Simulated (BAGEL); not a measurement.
# C2H8OSi (SMILES CC[SiH2]O): B3LYP/cc-pVDZ (density fitting with cc-pvqz-jkfit)

What is the energy change on altering one bond length of C2H8OSi at B3LYP/cc-pVDZ (density fitting with cc-pvqz-jkfit)? 

The results are computed with BAGEL 1.2.2.

2 further runs of the same task are left out: 1 that didn't finish, 1 set aside as unsound or not needed.

## 1. The structure to begin with

C2H8OSi has 12 atoms, charge 0, and is taken as a singlet. As SMILES, `CC[SiH2]O`. The coordinates come from a PBE0-D4/def2-TZVP relaxation. This is one conformer, not always the lowest.

Bond lengths: C1–C2 1.526 Å, C2–Si3 1.868 Å, Si3–O4 1.653 Å, C1–H5 1.094 Å, C1–H6 1.093 Å, C1–H7 1.093 Å, C2–H8 1.096 Å, C2–H9 1.097 Å, Si3–H10 1.494 Å, Si3–H11 1.484 Å, O4–H12 0.957 Å. Some angles: C1–C2–Si3 113.6°, C2–Si3–O4 112.4°, C1–C2–H8 110.5°, C1–C2–H9 110.5°, Si3–C2–H8 108.4°, Si3–C2–H9 107.5°, C2–C1–H5 111.5°, C2–C1–H6 111.3°, C2–C1–H7 111.8°, C2–Si3–H10 108.7°.

## 2. The energy at B3LYP/cc-pVDZ (density fitting with cc-pvqz-jkfit)

Contents of input.json:

```json
{ "bagel": [

{
  "title": "molecule",
  "basis": "cc-pvdz.json",
  "df_basis": "cc-pvqz-jkfit",
  "angstrom": "true",
  "geometry": [
    { "atom": "C", "xyz": [      -1.462000,      -0.315100,      -0.130400 ] },
    { "atom": "C", "xyz": [      -0.193100,      -0.595200,       0.670600 ] },
    { "atom": "Si", "xyz": [       1.348100,       0.138200,      -0.088600 ] },
    { "atom": "O", "xyz": [       1.258000,       1.782700,      -0.229600 ] },
    { "atom": "H", "xyz": [      -1.384700,      -0.701300,      -1.150800 ] },
    { "atom": "H", "xyz": [      -1.659100,       0.758300,      -0.198700 ] },
    { "atom": "H", "xyz": [      -2.341400,      -0.775300,       0.326800 ] },
    { "atom": "H", "xyz": [      -0.292100,      -0.210900,       1.691700 ] },
    { "atom": "H", "xyz": [      -0.031100,      -1.675800,       0.767200 ] },
    { "atom": "H", "xyz": [       1.555800,      -0.473500,      -1.435500 ] },
    { "atom": "H", "xyz": [       2.530600,      -0.124900,       0.769100 ] },
    { "atom": "H", "xyz": [       0.748100,       2.137600,      -0.957900 ] }
  ]
},

{
  "title": "ks",
  "xc_func": "b3lyp"
},

{
  "title": "print",
  "file": "orbitals.molden",
  "orbitals": "true"
}

]}
```

The basis set cc-pVDZ is read from a file made from the Basis Set Exchange's data (not shown).

Run with:

```console
BAGEL_NUM_THREADS=1 BAGEL input.json > input.out
```

Standard output:

```text
* using 1 threads per process

  ===============================================================
  ===============================================================

  *** Geometry ***

  { "atom" : "C", "xyz" : [     -2.762780,     -0.595453,     -0.246420 ] },
  { "atom" : "C", "xyz" : [     -0.364906,     -1.124765,      1.267250 ] },
  { "atom" : "Si", "xyz" : [      2.547540,      0.261160,     -0.167430 ] },
  { "atom" : "O", "xyz" : [      2.377275,      3.368815,     -0.433881 ] },
  { "atom" : "H", "xyz" : [     -2.616704,     -1.325265,     -2.174697 ] },
  { "atom" : "H", "xyz" : [     -3.135245,      1.432979,     -0.375489 ] },
  { "atom" : "H", "xyz" : [     -4.424605,     -1.465105,      0.617562 ] },
  { "atom" : "H", "xyz" : [     -0.551989,     -0.398543,      3.196850 ] },
  { "atom" : "H", "xyz" : [     -0.058770,     -3.166803,      1.449798 ] },
  { "atom" : "H", "xyz" : [      2.940036,     -0.894785,     -2.712702 ] },
  { "atom" : "H", "xyz" : [      4.782141,     -0.236027,      1.453388 ] },
  { "atom" : "H", "xyz" : [      1.413704,      4.039479,     -1.810169 ] },

  Number of auxiliary basis functions:      874

  Since a DF basis is specified, we compute 2- and 3-index integrals:
    o Being stored without compression. Storage requirement is 0.070 GB

  Number of basis functions:      100
  Number of electrons      :       42

    * METHOD: MOLECULE                             1.28

  *** Kohn-Sham DFT ***

    * Removing 23272 points whose weight is below 1.00e-10
    * Grid points: 155600

  === Nuclear Repulsion ===
   176.4240781653

       - DIIS with orbital gradients will be used.

  === KS iteration (b3lyp / cc-pvdz.json) ===
      0       -413.89115898          0.08574392           0.90
      1       -372.33027552          0.16754450           0.85
      2       -375.33427723          0.20538251           0.85
      3       -419.05760587          0.12310523           0.86
      4       -432.85741904          0.09663360           0.84
      5       -437.14253005          0.08261092           0.86
      6       -445.54016671          0.01679603           0.84
      7       -445.66822335          0.01272028           0.86
      8       -445.79471364          0.00280597           0.84
      9       -445.80105839          0.00081935           0.84
     10       -445.80144665          0.00029398           0.84
     11       -445.80150426          0.00009388           0.84
     12       -445.80150777          0.00004764           0.85
     13       -445.80150916          0.00001930           0.86
     14       -445.80150940          0.00000225           0.84
     15       -445.80150940          0.00000114           0.84
     16       -445.80150941          0.00000057           0.84
     17       -445.80150941          0.00000014           0.84
     18       -445.80150941          0.00000003           0.85
     19       -445.80150941          0.00000002           0.85
     20       -445.80150941          0.00000000           0.85
    * SCF iteration converged.

    * Permanent dipole moment:
           (    0.545090,     0.115982,     0.269347) a.u.

    * METHOD: KS                                  19.62

    * METHOD: PRINT                                0.02

  ===============================================================
```

It took 21 s on 1 thread of Intel Xeon Platinum 8259CL at 2.50GHz (Skylake/Cascade Lake), shared host; peak memory 0.71 GiB.

## 3. The distorted shape at the same level

Contents of dft.json:

```json
{ "bagel" : [

{
  "title" : "molecule",
  "basis" : "cc-pvdz.json",
  "df_basis" : "cc-pvqz-jkfit",
  "angstrom" : true,
  "geometry" : [
    { "atom" : "C", "xyz" : [      -2.477139,      -0.091016,      -0.771212 ] },
    { "atom" : "C", "xyz" : [      -0.193100,      -0.595200,       0.670600 ] },
    { "atom" : "Si", "xyz" : [       1.348100,       0.138200,      -0.088600 ] },
    { "atom" : "O", "xyz" : [       1.258000,       1.782700,      -0.229600 ] },
    { "atom" : "H", "xyz" : [      -2.399839,      -0.477216,      -1.791612 ] },
    { "atom" : "H", "xyz" : [      -2.674239,       0.982384,      -0.839512 ] },
    { "atom" : "H", "xyz" : [      -3.356539,      -0.551216,      -0.314012 ] },
    { "atom" : "H", "xyz" : [      -0.292100,      -0.210900,       1.691700 ] },
    { "atom" : "H", "xyz" : [      -0.031100,      -1.675800,       0.767200 ] },
    { "atom" : "H", "xyz" : [       1.555800,      -0.473500,      -1.435500 ] },
    { "atom" : "H", "xyz" : [       2.530600,      -0.124900,       0.769100 ] },
    { "atom" : "H", "xyz" : [       0.748100,       2.137600,      -0.957900 ] }
  ]
},

{ "title" : "ks", "xc_func" : "b3lyp", "charge" : 0 },

{ "title" : "print", "file" : "orbitals.molden", "orbitals" : true }

]}
```

The basis set cc-pVDZ is read from a file made from the Basis Set Exchange's data (not shown).

Run with:

```console
BAGEL_NUM_THREADS=1 BAGEL dft.json > dft.out
```

Standard output:

```text
* using 1 threads per process

  ===============================================================
  ===============================================================

  *** Geometry ***

  { "atom" : "C", "xyz" : [     -4.681114,     -0.171995,     -1.457379 ] },
  { "atom" : "C", "xyz" : [     -0.364906,     -1.124765,      1.267250 ] },
  { "atom" : "Si", "xyz" : [      2.547540,      0.261160,     -0.167430 ] },
  { "atom" : "O", "xyz" : [      2.377275,      3.368815,     -0.433881 ] },
  { "atom" : "H", "xyz" : [     -4.535038,     -0.901808,     -3.385656 ] },
  { "atom" : "H", "xyz" : [     -5.053579,      1.856437,     -1.586448 ] },
  { "atom" : "H", "xyz" : [     -6.342939,     -1.041647,     -0.593397 ] },
  { "atom" : "H", "xyz" : [     -0.551989,     -0.398543,      3.196850 ] },
  { "atom" : "H", "xyz" : [     -0.058770,     -3.166803,      1.449798 ] },
  { "atom" : "H", "xyz" : [      2.940036,     -0.894785,     -2.712702 ] },
  { "atom" : "H", "xyz" : [      4.782141,     -0.236027,      1.453388 ] },
  { "atom" : "H", "xyz" : [      1.413704,      4.039479,     -1.810169 ] },

  Number of auxiliary basis functions:      874

  Since a DF basis is specified, we compute 2- and 3-index integrals:
    o Being stored without compression. Storage requirement is 0.070 GB

  Number of basis functions:      100
  Number of electrons      :       42

    * METHOD: MOLECULE                             1.31

  *** Kohn-Sham DFT ***

    * Removing 20955 points whose weight is below 1.00e-10
    * Grid points: 157917

  === Nuclear Repulsion ===
   159.4302409926

       - DIIS with orbital gradients will be used.

  === KS iteration (b3lyp / cc-pvdz.json) ===
      0       -403.90880393          0.08034841           0.92
      1       -236.21220463          0.12116668           0.86
      2       -355.81929058          0.10519543           0.93
      3       -421.61354623          0.08101787           0.88
      4       -426.93652528          0.06937789           0.86
      5       -435.35260313          0.07667771           0.90
      6       -438.48238234          0.06420211           0.86
      7       -421.74789159          0.10941411           0.88
      8       -444.96289975          0.02785780           0.86
      9       -445.11618822          0.02194587           0.88
     10       -445.39814613          0.01777992           0.86
     11       -445.64741752          0.00229073           0.86
     12       -445.64744783          0.00238040           0.88
     13       -445.65115822          0.00084356           0.89
     14       -445.65165168          0.00021052           0.85
     15       -445.65168650          0.00005784           0.86
     16       -445.65168913          0.00000762           0.86
     17       -445.65168917          0.00000095           0.86
     18       -445.65168917          0.00000062           0.85
     19       -445.65168917          0.00000007           0.85
     20       -445.65168917          0.00000005           0.85
     21       -445.65168917          0.00000003           0.86
     22       -445.65168917          0.00000000           0.86
    * SCF iteration converged.

    * Permanent dipole moment:
           (    0.544166,     0.101189,     0.301145) a.u.

    * METHOD: KS                                  21.77

    * METHOD: PRINT                                0.02

  ===============================================================
```

Run time: 23 s. Hardware: 1 thread of Intel Xeon Platinum 8259CL at 2.50GHz (Skylake/Cascade Lake), shared host; peak memory 0.72 GiB.

## 4. Results

Level: B3LYP/cc-pVDZ (density fitting with cc-pvqz-jkfit).

| quantity | value |
| --- | --- |
| first shape: total energy | -445.80151 Eh |
| first shape: dipole moment | 1.57 D |
| first shape: HOMO energy | -7.61 eV |
| first shape: LUMO energy | 0.69 eV |
| first shape: HOMO–LUMO gap | 8.30 eV |
| distorted shape: total energy | -445.65169 Eh |
| distorted shape: dipole moment | 1.60 D |
| distorted shape: HOMO energy | -6.75 eV |
| distorted shape: LUMO energy | -2.89 eV |
| distorted shape: HOMO–LUMO gap | 3.87 eV |
| energy change with the C1–C2 bond stretched from 1.526 to 2.748 Å | 4.077 eV |

In words: One bond (distorted shape) is far stretched, which a spin-restricted single reference describes badly; a broken-symmetry solution may lie lower. With the C1–C2 bond stretched from 1.526 to 2.748 Å the energy rises by 4.08 eV (393 kJ/mol). The first shape isn't relaxed at this level, so the change isn't measured from a minimum. A restricted reference can't describe the breaking bond well at this length.
